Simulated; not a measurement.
# W3F: which structure is lowest

2 trial structures of W3F are relaxed, then compared.

Method: DFT PBE, scalar-relativistic, plane waves, PAW.

2 further runs of the same task are left out: 2 set aside as unsound or not needed.

## 1. Starting point

It takes space group Pm-3n (No. 223, cubic). The conventional cell has a = 4.954 Å, b = 4.954 Å, c = 4.954 Å, α = 90.00°, β = 90.00°, γ = 90.00°. W (site symmetry -4m2) has 2 W at 2.48 Å and 4 F at 2.77 Å as nearest neighbours. Around F (site symmetry m-3) lie 12 W at 2.77 Å.

Coordinates:

```cif
data_structure
_symmetry_space_group_name_H-M 'P 1'
_symmetry_Int_Tables_number 1
_cell_length_a 4.9539
_cell_length_b 4.9539
_cell_length_c 4.9539
_cell_angle_alpha 90.000
_cell_angle_beta 90.000
_cell_angle_gamma 90.000
_cell_volume 121.57
loop_
_atom_site_label
_atom_site_type_symbol
_atom_site_fract_x
_atom_site_fract_y
_atom_site_fract_z
_atom_site_occupancy
W1 W 0.00000 0.50000 0.25000 1
W2 W 0.00000 0.50000 0.75000 1
W3 W 0.25000 0.00000 0.50000 1
W4 W 0.75000 0.00000 0.50000 1
W5 W 0.50000 0.75000 0.00000 1
W6 W 0.50000 0.25000 0.00000 1
F1 F 0.00000 0.00000 0.00000 1
F2 F 0.50000 0.50000 0.50000 1
```

This is candidate A: A15 type (Pm-3n, No. 223).

## 2. Quick check of gap, pressure and forces (candidate A)

input.yaml reads:

```yaml
crystal:
  lattice:
    - [4.9538790867, 0.0, 0.0]
    - [0.0, 4.9538790867, 0.0]
    - [0.0, 0.0, 4.9538790867]
  atoms:
    - { symbol: W, position: [0.0, 0.5, 0.25] }
    - { symbol: W, position: [0.0, 0.5, 0.75] }
    - { symbol: W, position: [0.25, 0.0, 0.5] }
    - { symbol: W, position: [0.75, 0.0, 0.5] }
    - { symbol: W, position: [0.5, 0.75, 0.0] }
    - { symbol: W, position: [0.5, 0.25, 0.0] }
    - { symbol: F, position: [0.0, 0.0, 0.0] }
    - { symbol: F, position: [0.5, 0.5, 0.5] }
basis:
  ecutwfc: 420
kpoints:
  mp_grid: { grid: [4, 4, 4] }
hamiltonian:
  xc: pbe
scf:
  occupations: { method: gaussian, width: 0.1 }
  lower_state_search: "off"
output:
  forces: true
  stress: true
  eigenvalues: true
```

The run is started by

```
dft run input.yaml --threads 1 --pin off --max-ram 2560MiB --backend cpu --events-out ev --progress --plain --runs-dir out
```

What it wrote, cut to the lines that bear on the results:

```text
[...]
SCF converged after 7 iterations
Free energy (F): -63913.749466 eV
[...]
E sigma→0 (E₀):  -63913.728613 eV
Entropy (-TS):   -0.041707 eV (-5.213 meV/atom)
Fermi energy:    18.216045 eV
[...]
--- Forces (eV/Å), atoms counted from 1 ---
  atom   1  W      0.00000000     0.00000000    -0.00000000
  atom   2  W      0.00000000     0.00000000    -0.00000000
  atom   3  W      0.00000000    -0.00000000     0.00000000
  atom   4  W     -0.00000000     0.00000000    -0.00000000
  atom   5  W      0.00000000     0.00000000     0.00000000
  atom   6  W     -0.00000000    -0.00000000     0.00000000
  atom   7  F     -0.00000000    -0.00000000     0.00000000
  atom   8  F      0.00000000    -0.00000000     0.00000000
[...]
--- Stress (GPa, compression-positive) ---
       -1.071581       0.000000       0.000000
       -0.000000      -1.071581       0.000000
        0.000000       0.000000      -1.071581
  P = ⅓ Tr σ = -1.0716 GPa (-10.716 kbar)
--- Band table (eV; the first three rows and the last of 10) ---
[...]
```

It took 5.9 s on 1 thread of Intel Xeon Platinum 8259CL at 2.50GHz (Skylake/Cascade Lake), shared host; peak memory 0.44 GiB.

From the probe: pressure -1.1 GPa, largest force 0.00 eV/Å, gap on this mesh none (metal). By this gap the next run takes a mesh of 8×8×8.

[end of part 1 of 3]
